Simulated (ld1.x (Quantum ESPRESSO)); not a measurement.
**A PAW potential for Ce, from input to tests**

Aim: build the potential from the settings below, then test how well it stands in for the atom: other configurations, scattering, ghost states and the plane-wave cutoff that it needs.

Program: ld1.x (Quantum ESPRESSO) 7.5. Reference atom: PBE, scalar-relativistic, spherical and spin-unpolarised. All values are calculated.

### 1 The design

Typed settings, in words:

```
element                 : cerium (Ce, Z = 58)
type                    : PAW
frozen core             : [Kr] 4d10
valence charge          : 12
reference configuration : 4f1 5s2 5p6 5d1 6s2 6p0
partial waves           : 5s (bound): rcut 2.00, rcutus 2.20 bohr; 6s (bound): rcut 2.00, rcutus 2.20 bohr; 5p (bound): rcut 1.98, rcutus 2.10 bohr; 6p (bound, empty): rcut 1.98, rcutus 2.10 bohr; 5d (bound): rcut 1.90, rcutus 2.40 bohr; 5d channel at 3.65 Ry: rcut 1.90, rcutus 2.40 bohr; 4f (bound): rcut 0.95, rcutus 1.05 bohr; 4f channel at 0.1 Ry: rcut 0.95, rcutus 1.05 bohr
local potential         : all-electron potential smoothed inside 0.85 bohr (lloc = -1)
core correction         : Bessel-smoothed model core, default radius (core density twice the valence density)
augmentation charge     : PSQ, inside the norm-conserving radii
```

The nodes and maxima of the atom's own shells, from an earlier all-electron run, set the scale for the radii.

All-electron outer shells of the reference configuration (PBE, scalar-relativistic, ld1.x):

```
shell  level (eV)  outermost node (bohr)  outermost maximum (bohr)
   4p     -211.06                   0.33                      0.62
   4d     -110.49                   0.31                      0.66
   5s      -40.59                   0.75                      1.37
   5p      -23.22                   0.81                      1.55
   4f       -5.38                      –                      0.71
   6s       -3.74                   1.82                      3.72
   5d       -3.06                   0.92                      2.15
   6p       -1.35                   2.16                      4.90
```

### 2 Generating the potential

The input, Ce.in:

```
 &input
   title='Ce', zed=58., rel=1, dft='PBE', iswitch=3,
   config='[Xe] 4f1 5d1 6s2 6p0',
   nld=4, rlderiv=2.60, eminld=-5.0, emaxld=5.0, deld=0.02
 /
 &inputp
   pseudotype=3, lpaw=.true., tm=.true., lloc=-1, rcloc=0.85,
   nlcc=.true., new_core_ps=.true.,
   which_augfun='PSQ', rmatch_augfun_nc=.true.,
   file_pseudopw='Ce.UPF', file_wfcaegen='ae.wfc', file_wfcncgen='nc.wfc', file_beta='beta', file_chi='chi', file_wfcusgen='us.wfc'
 /
8
5S  1  0   2.00   0.00  2.00  2.20  0.0
6S  2  0   2.00   0.00  2.00  2.20  0.0
5P  2  1   6.00   0.00  1.98  2.10  0.0
6P  3  1   0.00   0.00  1.98  2.10  0.0
5D  3  2   1.00   0.00  1.90  2.40  0.0
5D  3  2   0.00   3.65  1.90  2.40  0.0
4F  4  3   1.00   0.00  0.95  1.05  0.0
4F  4  3   0.00   0.10  0.95  1.05  0.0
 &test
   configts(1)='4f1 5s2 5p6 5d1 6s2 6p0'
 /
```

Run with:

```sh
ld1.x < Ce.in > Ce.out
```

Output in Ce.out (without the banner and most projector matrices):

```text
     Program LD1 v.7.5
     --------------------------- All-electron run ----------------------------

     Ce
     scalar relativistic calculation

     atomic number is 58.00
     dft =PBE   lsd =0 sic =0 latt =0  beta=0.20 tr2=1.0E-14
     Exchange-correlation= PBE
                           (   1   4   3   4   0   0   0)
     mesh =1255 r(mesh) = 100.94310 a.u. xmin = -7.00 dx = 0.01250
     1 Ry =  13.60569312 eV, c = 137.03599908

     n l     nl                  e(Ry)          e(Ha)          e(eV)
     1 0     1S 1( 2.00)     -2959.8822     -1479.9411    -40271.2494
     2 0     2S 1( 2.00)      -473.9186      -236.9593     -6447.9906
     2 1     2P 1( 6.00)      -424.4245      -212.2122     -5774.5890
     3 0     3S 1( 2.00)      -102.0511       -51.0255     -1388.4756
     3 1     3P 1( 6.00)       -86.3125       -43.1563     -1174.3417
     4 0     4S 1( 2.00)       -20.6496       -10.3248      -280.9523
     4 1     4P 1( 6.00)       -15.5126        -7.7563      -211.0600
     3 2     3D 1(10.00)       -63.9638       -31.9819      -870.2723
     5 0     5S 1( 2.00)        -2.9833        -1.4916       -40.5896
     5 1     5P 1( 6.00)        -1.7070        -0.8535       -23.2249
     4 2     4D 1(10.00)        -8.1205        -4.0602      -110.4850
     4 3     4F 1( 1.00)        -0.3955        -0.1978        -5.3816
     5 2     5D 1( 1.00)        -0.2248        -0.1124        -3.0589
     6 0     6S 1( 2.00)        -0.2752        -0.1376        -3.7445
     6 1     6P 1( 0.00)        -0.0991        -0.0495        -1.3482

     final scf error:  9.6E-15 reached in  34 iterations

     Etot =  -17720.920199 Ry,   -8860.460100 Ha, -241105.402089 eV

     Ekin =   18783.408991 Ry,    9391.704496 Ha,  255561.298542 eV
     Encl =  -42926.196824 Ry,  -21463.098412 Ha, -584040.660919 eV
     Eh   =    6840.264268 Ry,    3420.132134 Ha,   93066.536514 eV
     Exc  =    -418.396635 Ry,    -209.198318 Ha,   -5692.576226 eV

     normalization and overlap integrals

     s(1S/1S) =  1.000000  <r> =   0.0246  <r2> =    0.0008  r(max) =   0.0158
     s(2S/2S) =  1.000000  <r> =   0.1052  <r2> =    0.0131  r(max) =   0.0887
     s(2P/2P) =  1.000000  <r> =   0.0924  <r2> =    0.0104  r(max) =   0.0717
     s(3S/3S) =  1.000000  <r> =   0.2786  <r2> =    0.0887  r(max) =   0.2534
     s(3P/3P) =  1.000000  <r> =   0.2767  <r2> =    0.0887  r(max) =   0.2502
     s(4S/4S) =  1.000000  <r> =   0.6373  <r2> =    0.4581  r(max) =   0.5928
     s(4P/4P) =  1.000000  <r> =   0.6748  <r2> =    0.5175  r(max) =   0.6154
     s(3D/3D) =  1.000000  <r> =   0.2536  <r2> =    0.0758  r(max) =   0.2049
     s(5S/5S) =  1.000000  <r> =   1.5175  <r2> =    2.5863  r(max) =   1.3697
     s(5P/5P) =  1.000000  <r> =   1.7596  <r2> =    3.5093  r(max) =   1.5520
     s(4D/4D) =  1.000000  <r> =   0.7442  <r2> =    0.6422  r(max) =   0.6551
     s(4F/4F) =  1.000000  <r> =   1.1051  <r2> =    1.6272  r(max) =   0.7061
     s(5D/5D) =  1.000000  <r> =   2.9518  <r2> =   10.5529  r(max) =   2.1480
     s(6S/6S) =  1.000000  <r> =   4.3478  <r2> =   21.4049  r(max) =   3.7231
     s(6P/6P) =  1.000000  <r> =   5.9220  <r2> =   40.2248  r(max) =   4.9016

     ------------------------ End of All-electron run ------------------------

     --------------------- Generating PAW atomic setup --------------------

      Generating local potential from pseudized AE potential:
      Matching radius rcloc =   0.8500

      Local pseudo, rcloc= 0.852 Estimated cut-off energy=    33.83 Ry

      Computing core charge for nlcc:

       r > 1.09 : true rho core
      Core charge pseudized with two Bessel functions
      Integrated core pseudo-charge :  21.70
      Wfc-us  5S rcutus= 2.202  Estimated cut-off energy=    11.11 Ry
      Wfc-us  6S rcutus= 2.202  Estimated cut-off energy=    21.60 Ry
      Wfc-us  5P rcutus= 2.095  Estimated cut-off energy=    18.47 Ry
      Wfc-us  6P rcutus= 2.095  Estimated cut-off energy=    25.71 Ry
      Wfc-us  5D rcutus= 2.374  Estimated cut-off energy=    19.88 Ry
      Wfc-us  5D rcutus= 2.374  Estimated cut-off energy=    36.48 Ry
      Wfc-us  4F rcutus= 1.040  Estimated cut-off energy=   143.46 Ry
      Wfc-us  4F rcutus= 1.040  Estimated cut-off energy=   145.39 Ry

     Required augmentation: PSQ   radius:    2.400000

     Q pseudized with Bessel functions
     Expected ecutrho=     631.6068 due to l1=  3   l2=  3

     Estimated PAW energy = -481.606146 Ryd

     The PAW screened D coefficients
    24.26748     9.46019     0.00000     0.00000     0.00000     0.00000
     0.00000     0.00000
     9.46019     3.73276     0.00000     0.00000     0.00000     0.00000
     0.00000     0.00000
     0.00000     0.00000     5.01580     1.34400     0.00000     0.00000
     0.00000     0.00000
     0.00000     0.00000     1.34400     0.36326     0.00000     0.00000
     0.00000     0.00000
     0.00000     0.00000     0.00000     0.00000     0.51087     0.97369
     0.00000     0.00000
     0.00000     0.00000     0.00000     0.00000     0.97369     1.67580
     0.00000     0.00000
     0.00000     0.00000     0.00000     0.00000     0.00000     0.00000
    -1.50241    -0.99238
     0.00000     0.00000     0.00000     0.00000     0.00000     0.00000
    -0.99238    -0.65370

     The PAW descreened D coefficients (US)
     2.07300     0.35914     0.00000     0.00000     0.00000     0.00000
     0.00000     0.00000
     0.35914     0.35985     0.00000     0.00000     0.00000     0.00000
     0.00000     0.00000
     0.00000     0.00000     0.67220    -0.20546     0.00000     0.00000
     0.00000     0.00000
     0.00000     0.00000    -0.20546    -0.09626     0.00000     0.00000
     0.00000     0.00000
     0.00000     0.00000     0.00000     0.00000     0.67586     1.07049
     0.00000     0.00000
     0.00000     0.00000     0.00000     0.00000     1.07049    -0.05499
     0.00000     0.00000
     0.00000     0.00000     0.00000     0.00000     0.00000     0.00000
     9.41835     6.51162
     0.00000     0.00000     0.00000     0.00000     0.00000     0.00000
     6.51162     4.50447

     ------------------- End of pseudopotential generation -------------------

     [... the all-electron block is printed once more ...]


     Computing logarithmic derivative in   2.60733
     Computing logarithmic derivative in   2.60733
     Computing the partial wave expansion
     R is outside the sphere for l=    0 j= 0.00
     R is outside the sphere for l=    0 j= 0.00
     R is outside the sphere for l=    1 j= 0.00
     R is outside the sphere for l=    1 j= 0.00
     R is outside the sphere for l=    2 j= 0.00
     R is outside the sphere for l=    2 j= 0.00
     R is outside the sphere for l=    3 j= 0.00
     R is outside the sphere for l=    3 j= 0.00

     ---------------------- Testing the pseudopotential ----------------------

     Ce
     scalar relativistic calculation

     atomic number is 58.00   valence charge is 12.00
     dft = SLA  PW   PBX  PBC   lsd =0 sic =0 latt =0  beta=0.20 tr2=1.0E-14
     mesh =1255 r(mesh) = 100.94310 xmin = -7.00 dx = 0.01250

     n l     nl             e AE (Ry)        e PS (Ry)    De AE-PS (Ry)
     4 3     4F   1( 1.00)       -0.39554       -0.39546       -0.00008
     1 0     5S   1( 2.00)       -2.98328       -2.98326       -0.00002
     2 1     5P   1( 6.00)       -1.70700       -1.70698       -0.00002
     3 2     5D   1( 1.00)       -0.22482       -0.22481       -0.00001
     2 0     6S   1( 2.00)       -0.27522       -0.27521       -0.00000
     3 1     6P   1( 0.00)       -0.09909       -0.09909       -0.00000

     eps = 4.8E-16  iter =  6

     Etot =  -17720.920199 Ry,   -8860.460100 Ha, -241105.402089 eV
     Etotps =  -481.606098 Ry,    -240.803049 Ha,   -6552.584776 eV

     Ekin =     138.413816 Ry,      69.206908 Ha,    1883.215911 eV
     Encl =    -264.561951 Ry,    -132.280976 Ha,   -3599.548720 eV
     Ehrt =      62.938689 Ry,      31.469345 Ha,     856.324491 eV
     Ecxc =    -418.396653 Ry,    -209.198326 Ha,   -5692.576458 eV
     (Ecc =     -61.808241 Ry,     -30.904120 Ha,    -840.943956 eV)

     ---------------------- End of pseudopotential test ----------------------
```

Wall time 4.3 s (1 thread, shared host). (Generation and the later configuration tests together.)

All-electron and pseudo partial waves u(r) = r·R(r), from the program's wave files:

```
r (bohr)   4f AE   4f PS    5d AE   5d PS
   0.120  0.0682  0.0034   0.1571  0.0008
   0.240  0.3334  0.0474   0.1023  0.0059
   0.360  0.6230  0.1910  -0.1116  0.0193
   0.480  0.8258  0.4371  -0.2515  0.0437
   0.600  0.9277  0.7027  -0.2705  0.0803
   0.720  0.9516  0.8787  -0.2014  0.1288
   0.840  0.9269  0.9211  -0.0870  0.1874
   0.960  0.8761  0.8769   0.0418  0.2530
   1.080  0.8134  0.8134   0.1668  0.3216
   1.200  0.7473  0.7473   0.2787  0.3890
   1.320  0.6819  0.6819   0.3739  0.4515
   1.440  0.6194  0.6194   0.4514  0.5057
   1.560  0.5606  0.5606   0.5117  0.5497
   1.680  0.5062  0.5062   0.5565  0.5826
   1.800  0.4562  0.4562   0.5880  0.6049
   1.920  0.4106  0.4106   0.6081  0.6179
   2.040  0.3694  0.3694   0.6188  0.6234
   2.160  0.3323  0.3323   0.6220  0.6234
   2.280  0.2990  0.2990   0.6192  0.6194
   2.400  0.2691  0.2691   0.6118  0.6118
   2.520  0.2425  0.2425   0.6009  0.6009
   2.640  0.2187  0.2187   0.5874  0.5874
   2.760  0.1974  0.1974   0.5721  0.5721
   2.880  0.1784  0.1784   0.5554  0.5554
   3.000  0.1614  0.1614   0.5379  0.5379
   3.120  0.1463  0.1463   0.5199  0.5199
```

[end of part 1 of 2]
